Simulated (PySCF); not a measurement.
# One shape, several levels: C4H10O3 (diethylene glycol)

Wanted: a comparison of 6 runs (BHLYP/6-31G*, BLYP/6-31G*, PBE/6-31G*, PBE0/6-31G*, SVWN5/6-31G*, revPBE/6-31G*) of C4H10O3 (diethylene glycol). The job is set up through a Python script.

The results are computed with PySCF 2.14.0.

## 1. The structure to begin with

C4H10O3 has 17 atoms, charge 0, and is taken as a singlet. SMILES: `OCCOCCO`. Geometry: relaxed at GFN2-xTB. This is a higher conformer, about 13 kJ/mol above the lowest found by a separate search.

Bond lengths: O1–C2 1.404 Å, C2–C3 1.534 Å, C3–O4 1.414 Å, O4–C5 1.410 Å, C5–C6 1.532 Å, C6–O7 1.403 Å, O1–H8 0.967 Å, C2–H9 1.101 Å, C2–H10 1.092 Å, C3–H11 1.098 Å, C3–H12 1.093 Å, C5–H13 1.102 Å, C5–H14 1.100 Å, C6–H15 1.091 Å, C6–H16 1.098 Å, O7–H17 0.964 Å. Some angles: O1–C2–C3 110.7°, C2–C3–O4 111.5°, C3–O4–C5 115.0°, O4–C5–C6 107.9°, C5–C6–O7 112.3°, O1–C2–H9 110.2°, O1–C2–H10 107.4°, C3–C2–H9 110.0°, C3–C2–H10 110.1°, C2–O1–H8 106.9°.

## 2. A single-point energy at BHLYP/6-31G(d) (spherical functions) (run 1)

Contents of calc.py:

```python
from pyscf import gto, dft

mol = gto.M(
    atom='''
O     -0.957883    -2.062296    -4.683063
C     -0.069542    -3.366812    -2.551395
C     -1.593965    -2.641913    -0.195171
O     -1.569058    -0.000964     0.210912
C      0.605109     0.928970     1.438762
C      0.201218     3.750558     1.947079
O      2.263797     4.854272     3.194752
H     -1.416633    -0.382764    -4.125896
H      1.947552    -2.957459    -2.247111
H     -0.273632    -5.384000    -2.933932
H     -0.885223    -3.657886     1.468279
H     -3.581031    -3.119806    -0.496941
H      2.304143     0.669322     0.261878
H      0.906180    -0.071280     3.236269
H     -1.424608     3.997546     3.190954
H     -0.197741     4.709009     0.149591
H      3.741336     4.735484     2.134994
''',
    max_memory=1860,
    verbose=3,
    unit='bohr',
    basis='6-31g*',
)

myscf = dft.RKS(mol, xc='bhandhlyp')
myscf.grids.level = 5
myscf.conv_tol = 1e-10
myscf.kernel()
if not myscf.converged:
    myscf = myscf.newton().run(myscf.mo_coeff, myscf.mo_occ)

e_tot = myscf.e_tot
print('E = %.10f Eh' % e_tot)
```

Run with:

```sh
$ OMP_NUM_THREADS=1 python calc.py
```

What it wrote:

```text
converged SCF energy = -383.847903588599
E = -383.8479035886 Eh
```

Run time: 50 s. Hardware: 1 thread of Intel Xeon at 2.70GHz, shared host; peak memory 0.68 GiB.

## 3. The energy at BLYP/6-31G(d) (spherical functions) (run 2)

Contents of calc.py:

```python
from pyscf import gto, dft

mol = gto.M(
    atom=[
    ('O', (-0.506890, -1.091320, -2.478170)),
    ('C', (-0.036800, -1.781640, -1.350140)),
    ('C', (-0.843490, -1.398040, -0.103280)),
    ('O', (-0.830310, -0.000510, 0.111610)),
    ('C', (0.320210, 0.491590, 0.761360)),
    ('C', (0.106480, 1.984710, 1.030350)),
    ('O', (1.197950, 2.568770, 1.690590)),
    ('H', (-0.749650, -0.202550, -2.183330)),
    ('H', (1.030600, -1.565020, -1.189120)),
    ('H', (-0.144800, -2.849090, -1.552570)),
    ('H', (-0.468440, -1.935670, 0.776980)),
    ('H', (-1.895000, -1.650930, -0.262970)),
    ('H', (1.219300, 0.354190, 0.138580)),
    ('H', (0.479530, -0.037720, 1.712560)),
    ('H', (-0.753870, 2.115410, 1.688580)),
    ('H', (-0.104640, 2.491900, 0.079160)),
    ('H', (1.979830, 2.505910, 1.129790)),
],
    verbose=3,
    charge=0,
    basis='6-31g*',
    max_memory=1860,
)

myscf = dft.RKS(mol, xc='blyp')
myscf.grids.level = 5
myscf.conv_tol = 1e-10
myscf.kernel()
if not myscf.converged:
    myscf = myscf.newton().run(myscf.mo_coeff, myscf.mo_occ)

etot = myscf.e_tot
print('E = %.10f Eh' % etot)
```

Run with:

```sh
$ OMP_NUM_THREADS=1 python calc.py
```

What it wrote:

```text
converged SCF energy = -383.914824872294
E = -383.9148248723 Eh
```

Wall time 81 s (1 thread of Intel Xeon at 2.70GHz, shared host); peak memory 0.68 GiB.

Runs 3 to 5 aren't shown in full; the table further down has their settings and results.

## 4. A single-point energy at revPBE/6-31G(d) (spherical functions) (run 6)

Contents of job.py:

```python
from pyscf import gto, dft

mol = gto.M(
    atom=[
    ('O', (-0.506890, -1.091320, -2.478170)),
    ('C', (-0.036800, -1.781640, -1.350140)),
    ('C', (-0.843490, -1.398040, -0.103280)),
    ('O', (-0.830310, -0.000510, 0.111610)),
    ('C', (0.320210, 0.491590, 0.761360)),
    ('C', (0.106480, 1.984710, 1.030350)),
    ('O', (1.197950, 2.568770, 1.690590)),
    ('H', (-0.749650, -0.202550, -2.183330)),
    ('H', (1.030600, -1.565020, -1.189120)),
    ('H', (-0.144800, -2.849090, -1.552570)),
    ('H', (-0.468440, -1.935670, 0.776980)),
    ('H', (-1.895000, -1.650930, -0.262970)),
    ('H', (1.219300, 0.354190, 0.138580)),
    ('H', (0.479530, -0.037720, 1.712560)),
    ('H', (-0.753870, 2.115410, 1.688580)),
    ('H', (-0.104640, 2.491900, 0.079160)),
    ('H', (1.979830, 2.505910, 1.129790)),
],
    max_memory=1860,
    basis='6-31g*',
    verbose=3,
)

mf = dft.RKS(mol, xc='revpbe')
mf.conv_tol = 1e-10
mf.grids.level = 5
mf.kernel()
if not mf.converged:
    mf = mf.newton().run(mf.mo_coeff, mf.mo_occ)

e_final = mf.e_tot
print('Final energy', e_final)
```

Run with:

```sh
$ OMP_NUM_THREADS=1 python job.py
```

What it wrote:

```text
converged SCF energy = -383.932115414552
Final energy -383.93211541455184
```

It took 53 s on 1 thread of Intel Xeon at 2.70GHz, shared host; peak memory 0.68 GiB.

## 5. The series

```tsv
run	level	energy (Eh)	dipole moment (D)	HOMO energy (eV)	LUMO energy (eV)	wall time
1	BHLYP/6-31G* (spherical functions)	-383.847904	1.49	-8.85	2.99	50 s
2	BLYP/6-31G* (spherical functions)	-383.914825	1.26	-5.36	1.02	81 s
3	PBE/6-31G* (spherical functions)	-383.598968	1.27	-5.48	1.00	80 s
4	PBE0/6-31G* (spherical functions)	-383.632093	1.40	-7.22	2.07	64 s
5	SVWN5/6-31G* (spherical functions)	-380.957827	1.31	-5.59	0.76	39 s
6	revPBE/6-31G* (spherical functions)	-383.932115	1.27	-5.44	1.11	53 s
```

## 6. Outcome

```
            quantity          value
 run 6: total energy  -383.93212 Eh
run 6: dipole moment         1.27 D
  run 6: HOMO energy       -5.44 eV
  run 6: LUMO energy        1.11 eV
run 6: HOMO–LUMO gap        6.56 eV
```

In words: The dipole moment (its size) runs from 1.26 D (BLYP/6-31G*) to 1.49 D (BHLYP/6-31G*). The HOMO–LUMO gap runs from 6.34 eV (SVWN5/6-31G*) to 11.84 eV (BHLYP/6-31G*). Totals of different functionals can't be ranked against each other. All runs together took 6.1 min, the longest 81 s.
